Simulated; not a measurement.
# CH₇ClSi₂ with the probe K+: a probe moved round a molecule, part 2 of 2

Aim: map the energy of CH₇ClSi₂ (SMILES C[SiH]([SiH3])Cl) with the probe K+ over two coordinates, and find its wells, ridges and stiffness.

RKS SPW92 (LDA)/def2-SVP. The steps go on from the part before.

**7. Point (2.1 Å, 5.6 Å)**

Input file input.yaml:

```yaml
crystal:
  periodic: [false, false, false]
  atoms:
    - { symbol: C, position_ang: [-0.97442, 1.582556, 0.209409] }
    - { symbol: Si, position_ang: [-0.109733, 0.105392, -0.522963] }
    - { symbol: Si, position_ang: [2.113068, -0.058279, 0.14936] }
    - { symbol: Cl, position_ang: [-1.028916, -1.629669, 0.164194] }
    - { symbol: H, position_ang: [-0.900921, 1.567961, 1.31711] }
    - { symbol: H, position_ang: [-2.04877, 1.583388, -0.07223] }
    - { symbol: H, position_ang: [-0.511688, 2.522084, -0.163356] }
    - { symbol: H, position_ang: [-0.230821, 0.113206, -2.025352] }
    - { symbol: H, position_ang: [2.16121, -0.129385, 1.654487] }
    - { symbol: H, position_ang: [2.913879, 1.139877, -0.298864] }
    - { symbol: H, position_ang: [2.743246, -1.302771, -0.417659] }
    - { symbol: K, position_ang: [2.1, 5.6, 0.0] }
total_charge: 1
basis:
  gaussian: { orbitals: def2-SVP }
hamiltonian:
  xc: lda
output:
  forces: true
```

Launch:

```console
> dft run input.yaml --threads 1 --pin off --max-ram 2560MiB --backend cpu --events-out ev --progress --plain --runs-dir out
```

The log of the run:

```text
Warning: RAYON_NUM_THREADS=1 ignored (pool sized by the plan → 1); use --threads N
Engine: dft, aarch64-unknown-linux-gnu
Functional definition: SPW92
  exchange = slater_x
  correlation = pw_c
1427 factors; their error is unknown
mean field evaluation 1: about -45563.3780 eV, gradient 6.9e1 eV
mean field evaluation 2: about -45511.1628 eV, gradient 1.1e2 eV
mean field evaluation 4: about -45575.3432 eV, gradient 1.4e1 eV
mean field evaluation 8: about -45575.8910 eV, gradient 7.3e-2 eV
mean field evaluation 16: about -45575.7880 eV, gradient 6.4e-5 eV
mean field -45575.78797699 eV, -1674.8793157757 hartree, gradient 6.4e-5 eV, S^2 0.000000; 0 other end points of the search recorded, 0 dependent functions left out
the calculation of the forces begins
reference -45575.78804532 eV, -1674.8793182870 hartree; 38, 38 occupied and 89, 89 virtual orbitals, 1427 factors
Total energy: -45575.78804532 eV, -1674.8793182870 hartree
Atom 0 at    -0.974420     1.582556     0.209409 Å, force     0.007508     0.072279     0.088700 eV/Å
Atom 1 at    -0.109733     0.105392    -0.522963 Å, force    -0.118892    -0.414488    -0.050111 eV/Å
Atom 2 at     2.113068    -0.058279     0.149360 Å, force    -0.081488    -0.228215     0.057657 eV/Å
Atom 3 at    -1.028916    -1.629669     0.164194 Å, force     0.129676     0.230679    -0.040771 eV/Å
Atom 4 at    -0.900921     1.567961     1.317110 Å, force    -0.029431    -0.025842     0.018224 eV/Å
Atom 5 at    -2.048770     1.583388    -0.072230 Å, force    -0.001304     0.023454     0.001245 eV/Å
Atom 6 at    -0.511688     2.522084    -0.163356 Å, force    -0.016455     0.056857    -0.061779 eV/Å
Atom 7 at    -0.230821     0.113206    -2.025352 Å, force     0.019274     0.063661     0.018903 eV/Å
Atom 8 at     2.161210    -0.129385     1.654487 Å, force     0.015176     0.059721    -0.005995 eV/Å
Atom 9 at     2.913879     1.139877    -0.298864 Å, force     0.057352     0.133295    -0.015964 eV/Å
Atom 10 at     2.743246    -1.302771    -0.417659 Å, force     0.008791     0.074001    -0.012863 eV/Å
Atom 11 at     2.100000     5.600000     0.000000 Å, force     0.009794    -0.045403     0.002752 eV/Å
Dipole moment:     1.360508     4.403088     0.003243 e Å
```

Wall time 3.6 s (1 thread of Arm Neoverse V2, shared host); peak memory 0.17 GiB.

That is 2.8 kJ/mol from the zero.

**8. All points together**

254 points were computed, and 107 have no value (skipped by design, atoms too close, or no result). Energies in kJ/mol, from molecule and probe far apart, each relaxed in its own basis (no counterpoise correction); the table lists every other line.

```
y of the probe's K atom (Å) ↓, x of the probe's K atom (Å) →  −6.3  −4.9  −3.5  −2.1  −0.7  0.7  2.1  3.5  4.9  6.3
                                                         6.3     4     4     4     4     4    5    5    3    2    1
                                                         4.9     3     3    −2    −8    −3   −2   −2   −4   −3   −1
                                                         3.5     2    −2   −10   137     –    –  −19  −22  −17   −6
                                                         2.1    −1    −9     –     –     –    –    –    –  −23  −15
                                                         0.7    −5   −21     –     –     –    –    –    –    5  −21
                                                        −0.7   −10   −35   −45     –     –    –    –    –  −14  −22
                                                        −2.1   −13   −40   −38     –     –    –    –    –  −32  −18
                                                        −3.5   −12   −31   −65     –     –  −49  −60  −40  −27  −12
                                                        −4.9    −9   −18   −35   −55   −62  −53  −36  −22  −14   −8
                                                        −6.3    −7   −11   −16   −23   −25  −22  −16  −11   −8   −6
```

The charge on the probe (e) at each point:

```
y of the probe's K atom (Å) ↓, x of the probe's K atom (Å) →  −6.3  −4.9  −3.5  −2.1  −0.7   0.7   2.1   3.5   4.9   6.3
                                                         6.3  1.00  1.00  0.99  0.98  0.98  0.98  0.99  0.99  1.00  1.00
                                                         4.9  1.00  0.99  0.96  0.91  0.93  0.94  0.95  0.97  0.98  0.99
                                                         3.5  0.99  0.96  0.90  0.85     –     –  0.85  0.91  0.94  0.98
                                                         2.1  0.99  0.95     –     –     –     –     –     –  0.92  0.95
                                                         0.7  0.98  0.92     –     –     –     –     –     –  0.89  0.94
                                                        −0.7  0.98  0.90  0.80     –     –     –     –     –  0.87  0.94
                                                        −2.1  0.98  0.91  0.84     –     –     –     –     –  0.90  0.96
                                                        −3.5  0.99  0.95  0.87     –     –  0.80  0.83  0.91  0.94  0.98
                                                        −4.9  1.00  0.98  0.94  0.90  0.88  0.89  0.93  0.96  0.98  0.99
                                                        −6.3  1.00  1.00  0.99  0.98  0.97  0.97  0.99  0.99  1.00  1.00
```

**9. Summary of results**

This closing draws on all 2 parts.

```
                                            quantity                                                                         value
                                        lowest point                           (1.4 Å, −3.5 Å) [nearest 1 H at 2.61 Å], −76 kJ/mol
highest computed point (blank points may lie higher)                                  (−2.1 Å, 3.5 Å), 213 kJ/mol above the lowest
                             charge on the probe (e)  0.79 at (1.4 Å, −2.8 Å) to 1.00 at (−6.3 Å, 6.3 Å); 0.79 at the lowest point
                             time for the whole task                                               17 min on 1 thread, shared host
```

The lowest computed point is at (1.4 Å, −3.5 Å) [nearest 1 H at 2.61 Å], −76 kJ/mol from molecule and probe far apart, each relaxed in its own basis (no counterpoise correction). The grid is coarse, so the lowest point of the scanned range may lie between grid points; coordinates that were held can hide deeper minima. The highest computed point, (−2.1 Å, 3.5 Å) [nearest 2 H at 1.90 Å], lies 213 kJ/mol above the lowest. No counterpoise correction was made, so wells between separate parts tend to come out somewhat too deep.
